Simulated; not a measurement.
# Na started in the widest void in zincblende ZnO, 65 atoms, charge +1, part 2 of 2

PAW. Earlier steps stand in the parts before.

### Step 5. Single point with HSE06

in.yaml reads:

```yaml
crystal:
  lattice:
    - [9.097311, 0.000000, 0.000000]
    - [0.000000, 9.097311, 0.000000]
    - [0.000000, 0.000000, 9.097311]
  atoms:
    - { symbol: Zn, position: [0.998322, 0.999513, 0.004146] }
    - { symbol: Zn, position: [0.000265, 0.000879, 0.498327] }
    - { symbol: Zn, position: [0.002222, 0.501287, 0.001601] }
    - { symbol: Zn, position: [0.000442, 0.498665, 0.491158] }
    - { symbol: Zn, position: [0.498801, 0.000364, 0.001925] }
    - { symbol: Zn, position: [0.502930, 0.002188, 0.490236] }
    - { symbol: Zn, position: [0.556783, 0.423866, 0.068495] }
    - { symbol: Zn, position: [0.500943, 0.504378, 0.503246] }
    - { symbol: Zn, position: [0.247689, 0.247727, 0.995440] }
    - { symbol: Zn, position: [0.252170, 0.256630, 0.506734] }
    - { symbol: Zn, position: [0.243996, 0.757952, 0.000069] }
    - { symbol: Zn, position: [0.244194, 0.749756, 0.493085] }
    - { symbol: Zn, position: [0.768609, 0.235141, 0.005690] }
    - { symbol: Zn, position: [0.749655, 0.246479, 0.495870] }
    - { symbol: Zn, position: [0.750558, 0.749800, 0.995522] }
    - { symbol: Zn, position: [0.747319, 0.750504, 0.503981] }
    - { symbol: Zn, position: [0.247516, 0.000057, 0.249509] }
    - { symbol: Zn, position: [0.242311, 0.002975, 0.748646] }
    - { symbol: Zn, position: [0.251827, 0.501672, 0.248196] }
    - { symbol: Zn, position: [0.236285, 0.508664, 0.744978] }
    - { symbol: Zn, position: [0.750152, 0.996435, 0.251060] }
    - { symbol: Zn, position: [0.751461, 0.999523, 0.747669] }
    - { symbol: Zn, position: [0.759309, 0.500896, 0.257568] }
    - { symbol: Zn, position: [0.773081, 0.495673, 0.741579] }
    - { symbol: Zn, position: [0.004833, 0.248684, 0.253008] }
    - { symbol: Zn, position: [0.002017, 0.248855, 0.748845] }
    - { symbol: Zn, position: [0.997887, 0.750769, 0.247809] }
    - { symbol: Zn, position: [0.002204, 0.754411, 0.747504] }
    - { symbol: Zn, position: [0.498961, 0.236675, 0.265811] }
    - { symbol: Zn, position: [0.502706, 0.242972, 0.750210] }
    - { symbol: Zn, position: [0.499514, 0.745296, 0.244752] }
    - { symbol: Zn, position: [0.486089, 0.789915, 0.731978] }
    - { symbol: O, position: [0.124414, 0.125742, 0.123629] }
    - { symbol: O, position: [0.122994, 0.128687, 0.621027] }
    - { symbol: O, position: [0.125821, 0.626159, 0.125469] }
    - { symbol: O, position: [0.114496, 0.628177, 0.614038] }
    - { symbol: O, position: [0.624488, 0.126475, 0.127014] }
    - { symbol: O, position: [0.625204, 0.122986, 0.621228] }
    - { symbol: O, position: [0.626129, 0.616544, 0.118854] }
    - { symbol: O, position: [0.624030, 0.627530, 0.635300] }
    - { symbol: O, position: [0.371785, 0.362759, 0.131510] }
    - { symbol: O, position: [0.379128, 0.380683, 0.634840] }
    - { symbol: O, position: [0.375219, 0.875683, 0.126444] }
    - { symbol: O, position: [0.360419, 0.892627, 0.604266] }
    - { symbol: O, position: [0.877777, 0.375203, 0.127858] }
    - { symbol: O, position: [0.879219, 0.368911, 0.615770] }
    - { symbol: O, position: [0.870089, 0.872793, 0.122684] }
    - { symbol: O, position: [0.874128, 0.876593, 0.622376] }
    - { symbol: O, position: [0.366743, 0.124870, 0.379075] }
    - { symbol: O, position: [0.374809, 0.122630, 0.873536] }
    - { symbol: O, position: [0.376612, 0.624212, 0.374562] }
    - { symbol: O, position: [0.337260, 0.670131, 0.836647] }
    - { symbol: O, position: [0.874329, 0.124019, 0.371322] }
    - { symbol: O, position: [0.879128, 0.120540, 0.870374] }
    - { symbol: O, position: [0.873201, 0.629523, 0.376443] }
    - { symbol: O, position: [0.877445, 0.624841, 0.873716] }
    - { symbol: O, position: [0.129499, 0.375261, 0.373426] }
    - { symbol: O, position: [0.123931, 0.376346, 0.873690] }
    - { symbol: O, position: [0.120169, 0.876451, 0.369805] }
    - { symbol: O, position: [0.116747, 0.883131, 0.873690] }
    - { symbol: O, position: [0.623274, 0.377255, 0.374473] }
    - { symbol: O, position: [0.641060, 0.360063, 0.878575] }
    - { symbol: O, position: [0.623840, 0.869982, 0.371393] }
    - { symbol: O, position: [0.622577, 0.875655, 0.872992] }
    - { symbol: Na, position: [0.525772, 0.555830, 0.845735] }
  symmetry: { detect: false }
kpoints:
  mp_grid: { grid: [1, 1, 1], shift: [0.25, 0.25, 0.25] }
hamiltonian:
  xc: hse06
total_charge: 1
scf:
  occupations: { method: fermi_dirac, width: 0.01 }
output:
  forces: true
  eigenvalues: true
  populations: true
  charged_corrections: { epsilon: 8.5 }
  eigenstates: { kpoints: [[0.25, 0.25, 0.25]], e_range: [-6.0, 6.0], localisation: true }
```

Run with:

```
$ dft run in.yaml --threads 8 --pin off --max-ram 118750MiB --runs-dir r --events-out ev --progress --plain --backend cuda --devices 0, --max-vram 170GiB
```

The log of this run was not kept. Its report gave:

| item | value |
| --- | --- |
| plane waves | 14771 |
| k points | 1 |
| bands | 357 |
| electrons | 584 |
| SCF iterations | 20 |
| outer exchange loops | 3 |
| free energy (eV) | -125866.5052 |
| E at zero smearing (eV) | -125866.5052 |
| Fermi energy (eV) | 7.959 |
| largest force (eV/Å) | 0.249 on atom 7 |
| monopole term (eV) | 0.264 |

Wall time 16 s (1 × NVIDIA GB200 with 8 threads of Arm Neoverse-V2, shared host); peak host memory 3.1 GiB.

At the single k point (¼, ¼, ¼) the filled levels end at 6.239 eV and the empty ones begin at 9.678 eV, a spacing of 3.44 eV.

The states next to the gap (eigenstates.tsv), from the top filled level:

| level (eV) | spin | filling | atoms sharing it | main element | its share | largest atom |
| --- | --- | --- | --- | --- | --- | --- |
| -0.50 | both | 2.00 | 35.5 | O | 0.72 | – |
| -0.43 | both | 2.00 | 41.8 | O | 0.73 | – |
| -0.37 | both | 2.00 | 23.1 | O | 0.73 | O52 (0.16) |
| -0.29 | both | 2.00 | 30.8 | O | 0.73 | – |
| -0.23 | both | 2.00 | 13.3 | O | 0.76 | O52 (0.22) |
| -0.05 | both | 2.00 | 39.3 | O | 0.74 | – |
| 0.00 | both | 2.00 | 19.0 | O | 0.77 | O52 (0.17) |
| 3.44 | both | 0.00 | 60.8 | O | 0.50 | – |

### Step 6. What came out

What follows sums up all 2 parts.

```
                   level         time  top filled to lowest empty (eV)
      PBEsol, relaxation  3.9 s (GPU)                             1.83
                   HSE06   15 s (GPU)                             3.56
HSE06, at the band's top   16 s (GPU)                             3.44
```

```
                   quantity                             value
                 relaxation  5 recorded steps, 1.81 eV gained
              largest shift                     0.22 Å (Zn24)
barrier forwards, backwards                     0.46, 0.39 eV
                       jump                      Na by 1.96 Å
            band iterations                                21
    top less start by HSE06                           0.65 eV
```

**What this shows.** Relaxation gains 1.81 eV, with shifts up to 0.22 Å (Zn24). The PBEsol barrier is 0.46 eV forwards and 0.39 eV back, about 18 times kT at 300 K, without charge corrections. The cell's size and k points aren't converged for it. The program's check left the order of the top open. On the same two geometries HSE06 gives 0.65 eV. At the same k points, PBEsol gives a spacing 1.73 eV smaller than the 3.56 eV of HSE06. In a defect cell this spacing can involve defect levels, so it need not be the gap.
